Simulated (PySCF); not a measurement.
# Cs2H2: forces at shaken geometries

Aim: move all atoms of relaxed Cs2H2 at random and read energies and forces. The structure is generated, not taken from experiment.

Method: PBE, Cs def2-SVP with ECP46, H def2-SVP; scalar-relativistic core potentials, no spin–orbit coupling; program: PySCF 2.14.0.

1 further run of the same task is left out (for a known fault of the program).

## (1) Starting geometry

4 atoms, charge 0, spin multiplicity 1.

Bond lengths: Cs1–H3 2.811 Å, Cs1–H4 2.811 Å, Cs2–H3 2.811 Å, Cs2–H4 2.811 Å. Angles: H3–Cs1–H4 81.6°, H3–Cs2–H4 81.6°, Cs1–H3–Cs2 98.4°, Cs1–H4–Cs2 98.4°.

Coordinates:

```tsv
atom	x (Å)	y (Å)	z (Å)
Cs1	0.00000	0.00000	2.12753
Cs2	0.00000	0.00000	-2.12753
H3	1.83668	0.00000	0.00000
H4	-1.83668	0.00000	0.00000
```

Formal oxidation states: Cs +1. An earlier session relaxed this geometry at PBE, Cs def2-SVP with ECP46, H def2-SVP (singlet, point group D2h).

Its energy there is -41.461491 Eh.

## (2) Atoms moved at random, σ = 0.03 Å

run.py (the lines that set the calculation) reads:

```python
mol = gto.M(atom='''
Cs    -0.00244    -0.03374     2.10922
Cs    -0.03651     0.00214    -2.14618
H      1.86018     0.01850     0.01944
H     -1.82123     0.01309     0.01752''',
    basis={'Cs': 'def2-SVP', 'H': 'def2-SVP'},
    ecp={'Cs': 'def2-SVP'},
    charge=0, spin=0)
mf = dft.RKS(mol, xc='PBE')
mf.grids.atom_grid = (50, 194)
mf = mf.density_fit()  # fitting sets: Cs def2-universal-JKFIT, H def2-universal-JKFIT
mf.conv_tol = 1e-08; mf.max_cycle = 55
mf.kernel(dm0)  # dm0: the density of the relaxed state
```

Launch:

```console
OMP_NUM_THREADS=2 python run.py
```

Log:

```text
init E= -41.4612606278865
  HOMO = -0.112840087337363  LUMO = -0.0352504664894076  gap/eV = 2.11132
cycle= 1 E= -41.4613074717071  delta_E= -4.68e-05  |g|= 0.0027  |ddm|= 0.0371
  HOMO = -0.112073183545741  LUMO = -0.0352687771816227  gap/eV = 2.08995
cycle= 2 E= -41.4613068829395  delta_E= 5.89e-07  |g|= 0.00285  |ddm|= 0.0208
  HOMO = -0.112535301867141  LUMO = -0.0352502402421814  gap/eV = 2.10303
cycle= 3 E= -41.4613127409621  delta_E= -5.86e-06  |g|= 0.000618  |ddm|= 0.00939
  HOMO = -0.11246530072262  LUMO = -0.0352351778830491  gap/eV = 2.10154
cycle= 4 E= -41.4613130405676  delta_E= -3e-07  |g|= 7.8e-05  |ddm|= 0.00209
  HOMO = -0.112460362380515  LUMO = -0.0352355884148536  gap/eV = 2.10139
cycle= 5 E= -41.4613130449093  delta_E= -4.34e-09  |g|= 2.74e-05  |ddm|= 0.000283
  HOMO = -0.112476399632796  LUMO = -0.0352370851964859  gap/eV = 2.10179
Extra cycle  E= -41.4613130444478  delta_E= 4.62e-10  |g|= 3.7e-05  |ddm|= 0.000164
converged SCF energy = -41.4613130444478
```

It took 1 s on 2 threads of AMD EPYC 7B13 (Zen 3), shared host.

It gives: E = -41.461313 Eh (+0.005 eV from the relaxed state), HOMO -3.06 eV, LUMO -0.96 eV, Mulliken charge on Cs1 +0.37 e, largest force component 0.083 eV/Å. 

```tsv
atom	Fx	Fy	Fz (eV/Å)
Cs1	0.031	0.008	0.065
Cs2	0.057	0.009	0.071
H3	-0.049	-0.009	-0.083
H4	-0.039	-0.008	-0.053
```

## (3) Atoms moved at random, σ = 0.03 Å

Changes to run.py (the lines that set the calculation) since step 2:

```diff
@@ -1,6 +1,6 @@
 mol = gto.M(atom='''
-Cs    -0.00244    -0.03374     2.10922
-Cs    -0.03651     0.00214    -2.14618
-H      1.86018     0.01850     0.01944
-H     -1.82123     0.01309     0.01752''',
+Cs    -0.01998     0.02715     2.14810
+Cs     0.02857    -0.03191    -2.13128
+H      1.82127     0.01106     0.02795
+H     -1.82986    -0.00631    -0.04477''',
     basis={'Cs': 'def2-SVP', 'H': 'def2-SVP'},
```

Launch:

```console
OMP_NUM_THREADS=2 python run.py
```

Log:

```text
init E= -41.461135514453
  HOMO = -0.112342437838741  LUMO = -0.0352808062527333  gap/eV = 2.09695
cycle= 1 E= -41.4614513924664  delta_E= -0.000316  |g|= 0.00139  |ddm|= 0.0276
  HOMO = -0.111784402203719  LUMO = -0.0350996299919761  gap/eV = 2.08670
cycle= 2 E= -41.4614517718313  delta_E= -3.79e-07  |g|= 0.00115  |ddm|= 0.00937
  HOMO = -0.112037913117041  LUMO = -0.0351092113297164  gap/eV = 2.09334
cycle= 3 E= -41.461452674458  delta_E= -9.03e-07  |g|= 0.000338  |ddm|= 0.00427
  HOMO = -0.111974244979903  LUMO = -0.0351043614225128  gap/eV = 2.09174
cycle= 4 E= -41.4614527587124  delta_E= -8.43e-08  |g|= 5.09e-05  |ddm|= 0.000997
  HOMO = -0.111975994752206  LUMO = -0.0351059825712426  gap/eV = 2.09174
cycle= 5 E= -41.4614527604347  delta_E= -1.72e-09  |g|= 1.97e-05  |ddm|= 0.000196
  HOMO = -0.111984152523593  LUMO = -0.0351066261097506  gap/eV = 2.09194
Extra cycle  E= -41.4614527601311  delta_E= 3.04e-10  |g|= 2.78e-05  |ddm|= 0.000125
converged SCF energy = -41.4614527601311
```

Wall time 1.1 s (2 threads of AMD EPYC 7B13 (Zen 3), shared host).

Result: E = -41.461453 Eh (+0.001 eV from the relaxed state), HOMO -3.05 eV, LUMO -0.96 eV, Mulliken charge on Cs1 +0.37 e, largest force component 0.059 eV/Å. 

```tsv
atom	Fx	Fy	Fz (eV/Å)
Cs1	-0.027	0.000	-0.059
Cs2	0.009	0.002	-0.003
H3	0.012	-0.001	0.012
H4	0.005	-0.001	0.051
```

## (4) Atoms moved at random, σ = 0.15 Å

Changes to run.py (the lines that set the calculation) since step 3:

```diff
@@ -1,6 +1,6 @@
 mol = gto.M(atom='''
-Cs    -0.01998     0.02715     2.14810
-Cs     0.02857    -0.03191    -2.13128
-H      1.82127     0.01106     0.02795
-H     -1.82986    -0.00631    -0.04477''',
+Cs     0.11654    -0.07348     2.27640
+Cs     0.11538     0.07964    -2.14967
+H      1.76536     0.03300    -0.09387
+H     -1.99728    -0.03916    -0.03286''',
     basis={'Cs': 'def2-SVP', 'H': 'def2-SVP'},
```

Launch:

```console
OMP_NUM_THREADS=2 python run.py
```

Log:

```text
init E= -41.4547479740405
  HOMO = -0.116356908200016  LUMO = -0.0411653521891411  gap/eV = 2.04607
cycle= 1 E= -41.4570611085595  delta_E= -0.00231  |g|= 0.0202  |ddm|= 0.175
  HOMO = -0.0985820559159535  LUMO = -0.0388365795110216  gap/eV = 1.62576
cycle= 2 E= -41.4566352214691  delta_E= 0.000426  |g|= 0.0303  |ddm|= 0.148
  HOMO = -0.107502087988542  LUMO = -0.0390555371643792  gap/eV = 1.86253
cycle= 3 E= -41.4573925128548  delta_E= -0.000757  |g|= 0.00269  |ddm|= 0.0862
  HOMO = -0.107086239941802  LUMO = -0.0389358904699167  gap/eV = 1.85447
cycle= 4 E= -41.4573975963225  delta_E= -5.08e-06  |g|= 0.000996  |ddm|= 0.00982
  HOMO = -0.107088298792313  LUMO = -0.0389208809564122  gap/eV = 1.85493
cycle= 5 E= -41.4573983588145  delta_E= -7.62e-07  |g|= 0.000185  |ddm|= 0.00293
  HOMO = -0.107121944275582  LUMO = -0.0389361285716526  gap/eV = 1.85543
cycle= 6 E= -41.4573983828999  delta_E= -2.41e-08  |g|= 2.14e-05  |ddm|= 0.000589
  HOMO = -0.10712637844019  LUMO = -0.0389367899881151  gap/eV = 1.85553
cycle= 7 E= -41.457398383214  delta_E= -3.14e-10  |g|= 3.24e-06  |ddm|= 8.61e-05
  HOMO = -0.107128244109352  LUMO = -0.0389372021275215  gap/eV = 1.85557
Extra cycle  E= -41.457398383211  delta_E= 3e-12  |g|= 3.58e-06  |ddm|= 1.87e-05
converged SCF energy = -41.457398383211
```

Wall time 1.1 s (2 threads of AMD EPYC 7B13 (Zen 3), shared host).

It gives: E = -41.457398 Eh (+0.111 eV from the relaxed state), HOMO -2.92 eV, LUMO -1.06 eV, Mulliken charge on Cs1 +0.39 e, largest force component 0.397 eV/Å. 

```tsv
atom	Fx	Fy	Fz (eV/Å)
Cs1	-0.148	0.008	-0.397
Cs2	-0.323	-0.007	-0.057
H3	0.162	-0.006	0.343
H4	0.309	0.006	0.112
```

## (5) Results

| σ (Å) | energy rise (eV) | harmonic estimate −½ F·u (eV) | largest force component (eV/Å) |
| --- | --- | --- | --- |
| 0.03 | 0.005 | 0.005 | 0.08 |
| 0.03 | 0.001 | 0.001 | 0.06 |
| 0.15 | 0.111 | 0.105 | 0.40 |

Every displacement raises the energy. These are double-zeta-type bases without diffuse functions. Spin–orbit coupling is left out.
